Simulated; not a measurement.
# ClGeH3S: relaxed scan of one distance

A script is to give a relaxed scan of one distance; the system is ClGeH3S. SMILES: [SH][GeH2][Cl].

Computed with the Python package of the program. Level of theory: PBE0+D4/def2-SVP.

### Step 1. The system

Bond lengths: S1–Ge2 2.211 Å, Ge2–Cl3 2.181 Å, S1–H4 1.439 Å, Ge2–H5 1.566 Å, Ge2–H6 1.548 Å. Angles: S1–Ge2–Cl3 110.5°, S1–Ge2–H5 108.4°, S1–Ge2–H6 109.1°, Cl3–Ge2–H5 109.7°, Cl3–Ge2–H6 109.5°, H5–Ge2–H6 109.7°, Ge2–S1–H4 88.8°.

Input file clgeh3s.xyz:

```xyz
6

S    -1.10890   -1.41760   -0.09860
Ge    0.42500    0.12610    0.29060
Cl   -0.47330    2.11360    0.28000
H    -1.38770   -0.78070   -1.35890
H     1.51500    0.03460   -0.83050
H     1.07200   -0.13990    1.67130
```

### Step 2. Script

Input file clgeh3s.py:

```python
"""One bond of ClGeH3S held at set lengths while the rest relaxes."""

import dft as az
import numpy as np

BASIS = "def2-SVP"
FUNCTIONAL = "pbe0"
DISPERSION = "d4"

mol = az.Crystal.molecule_from_extxyz("clgeh3s.xyz")

calculation = mol.calculation().basis(gaussian=BASIS).functional(FUNCTIONAL, dispersion=DISPERSION)
symbols = [site.symbol for site in mol.cartesian_sites]
pairs = [(0, 1), (0, 3), (1, 2), (1, 4), (1, 5)]
print("held (A)   E (eV)        ", "  ".join(f"{symbols[i]}{i}-{symbols[j]}{j}" for i, j in pairs))
for length in [1.32, 1.44, 1.55, 1.73, 1.94]:
    summary = calculation.relax(constraints=[az.DistanceConstraint((0, 3), at=length)], force_tolerance=0.02, max_steps=60).run().report
    xyz = np.array(summary["positions_ang"])
    print(f"{length:6.2f} {summary['free_energy_ev']:14.5f}  ", "  ".join(f"{np.linalg.norm(xyz[i] - xyz[j]):.3f}" for i, j in pairs))
```

### Step 3. The input behind the calls

The package turns the script's settings into the engine's input (first run):

```yaml
crystal:
  periodic: [false, false, false]
  atoms:
    - { symbol: S, position_ang: [-1.1089, -1.4176, -0.0986] }
    - { symbol: Ge, position_ang: [0.425, 0.1261, 0.2906] }
    - { symbol: Cl, position_ang: [-0.4733, 2.1136, 0.28] }
    - { symbol: H, position_ang: [-1.3877, -0.7807, -1.3589] }
    - { symbol: H, position_ang: [1.515, 0.0346, -0.8305] }
    - { symbol: H, position_ang: [1.072, -0.1399, 1.6713] }
basis:
  gaussian:
    orbitals: def2-SVP
hamiltonian:
  xc: pbe0
  dispersion: d4
relax:
  f_tol: 0.02
  max_steps: 60
  constraints:
    - { distance: [0, 3], at: 1.32 }
```

### Step 4. Launch

Launch:

```bash
python clgeh3s.py
```

Log:

```text
held (A)   E (eV)         S0-Ge1  S0-H3  Ge1-Cl2  Ge1-H4  Ge1-H5
DeckWarning: relax.constraints: the input's atoms, or those drawn, lie off the distances that are held; a relaxation that starts there is brought onto them ahead of its first SCF, by positions alone, an atom by 5.97e-2 Å at the most. With the symmetry detection on, the symmetry is detected on the input's atoms as so brought (as typed, where only the drawn atoms reach the distances), and notices that speak of the structure as typed mean those atoms
  1.32   -79897.51475   2.211  1.320  2.166  1.534  1.531
  1.44   -79897.43794   2.212  1.440  2.165  1.533  1.532
  1.55   -79897.14857   2.211  1.550  2.166  1.534  1.533
  1.73   -79896.47364   2.211  1.730  2.164  1.533  1.534
  1.94   -79895.61541   2.211  1.940  2.166  1.533  1.535
```

(Warnings from the package without file and line, repeats left out.)

Wall time 2.2 min (1 thread of Arm Neoverse V1, shared host); peak memory 0.25 GiB.

### Step 5. Run by run

From the records of these 5 runs:

```csv
run,distance (Å),energy from run 1 (eV),SCF cycles in all,CPU time (s)
1,1.32,0.0000,72,29
2,1.44,0.0768,67,28
3,1.55,0.3662,64,27
4,1.73,1.0411,58,24
5,1.94,1.8993,51,21
```

### Step 6. The relaxation of run 1, step by step

The steps of the relaxation:

| step | energy from step 1 (eV) | largest force component (eV/Å) |
| --- | --- | --- |
| 1 | 0.0000 | 0.5553 |
| 2 | -0.0266 | 0.2711 |
| 3 | -0.0410 | 0.1300 |
| 4 | -0.0469 | 0.0526 |
| 5 | -0.0478 | 0.0401 |
| 6 | -0.0483 | 0.0612 |
| 7 | -0.0485 | 0.0024 |

Step 1 is the start.

Before: Bond lengths: S1–Ge2 2.211 Å, Ge2–Cl3 2.181 Å, S1–H4 1.439 Å, Ge2–H5 1.566 Å, Ge2–H6 1.548 Å. Angles: S1–Ge2–Cl3 110.5°, S1–Ge2–H5 108.4°, S1–Ge2–H6 109.1°, Cl3–Ge2–H5 109.7°, Cl3–Ge2–H6 109.5°, H5–Ge2–H6 109.7°, Ge2–S1–H4 88.8°.

After: Bond lengths: S1–Ge2 2.211 Å, Ge2–Cl3 2.166 Å, S1–H4 1.320 Å, Ge2–H5 1.534 Å, Ge2–H6 1.531 Å. Angles: S1–Ge2–Cl3 110.9°, S1–Ge2–H5 111.3°, S1–Ge2–H6 106.3°, Cl3–Ge2–H5 106.2°, Cl3–Ge2–H6 107.9°, H5–Ge2–H6 114.2°, Ge2–S1–H4 94.3°.

### Step 7. The relaxation of run 5, step by step

Relaxation path:

| step | energy from step 1 (eV) | largest force component (eV/Å) |
| --- | --- | --- |
| 1 | 0.0000 | 0.4905 |
| 2 | -0.0716 | 0.3722 |
| 3 | -0.0864 | 0.1001 |
| 4 | -0.0877 | 0.0681 |
| 5 | -0.0896 | 0.0200 |

Step 1 is the start.

Before: Bond lengths: S1–Ge2 2.211 Å, Ge2–Cl3 2.181 Å, S1–H4 1.439 Å, Ge2–H5 1.566 Å, Ge2–H6 1.548 Å. Angles: S1–Ge2–Cl3 110.5°, S1–Ge2–H5 108.4°, S1–Ge2–H6 109.1°, Cl3–Ge2–H5 109.7°, Cl3–Ge2–H6 109.5°, H5–Ge2–H6 109.7°, Ge2–S1–H4 88.8°.

After: Bond lengths: S1–Ge2 2.211 Å, Ge2–Cl3 2.166 Å, Ge2–H5 1.533 Å, Ge2–H6 1.535 Å. Angles: S1–Ge2–Cl3 111.1°, S1–Ge2–H5 112.3°, S1–Ge2–H6 105.7°, Cl3–Ge2–H5 106.4°, Cl3–Ge2–H6 107.6°, H5–Ge2–H6 113.7°.

### Step 8. Summary of results

```
                  quantity     value
             runs compared         5
           range of energy  1.899 eV
lowest point, distance (Å)      1.32
```

**Reading.** The lowest point is at the first value of the scan; the highest lies 1.899 eV above it. The distance scanned is the script's pair 0, 3. Run 1: The relaxation took 6 moves; the largest shift is 0.198 Å, of atom 4 (H). Run 5: The relaxation took 4 moves; the largest shift is 0.366 Å, of atom 4 (H). The energies are electronic: no zero-point or thermal terms, and the basis set is short of its limit.
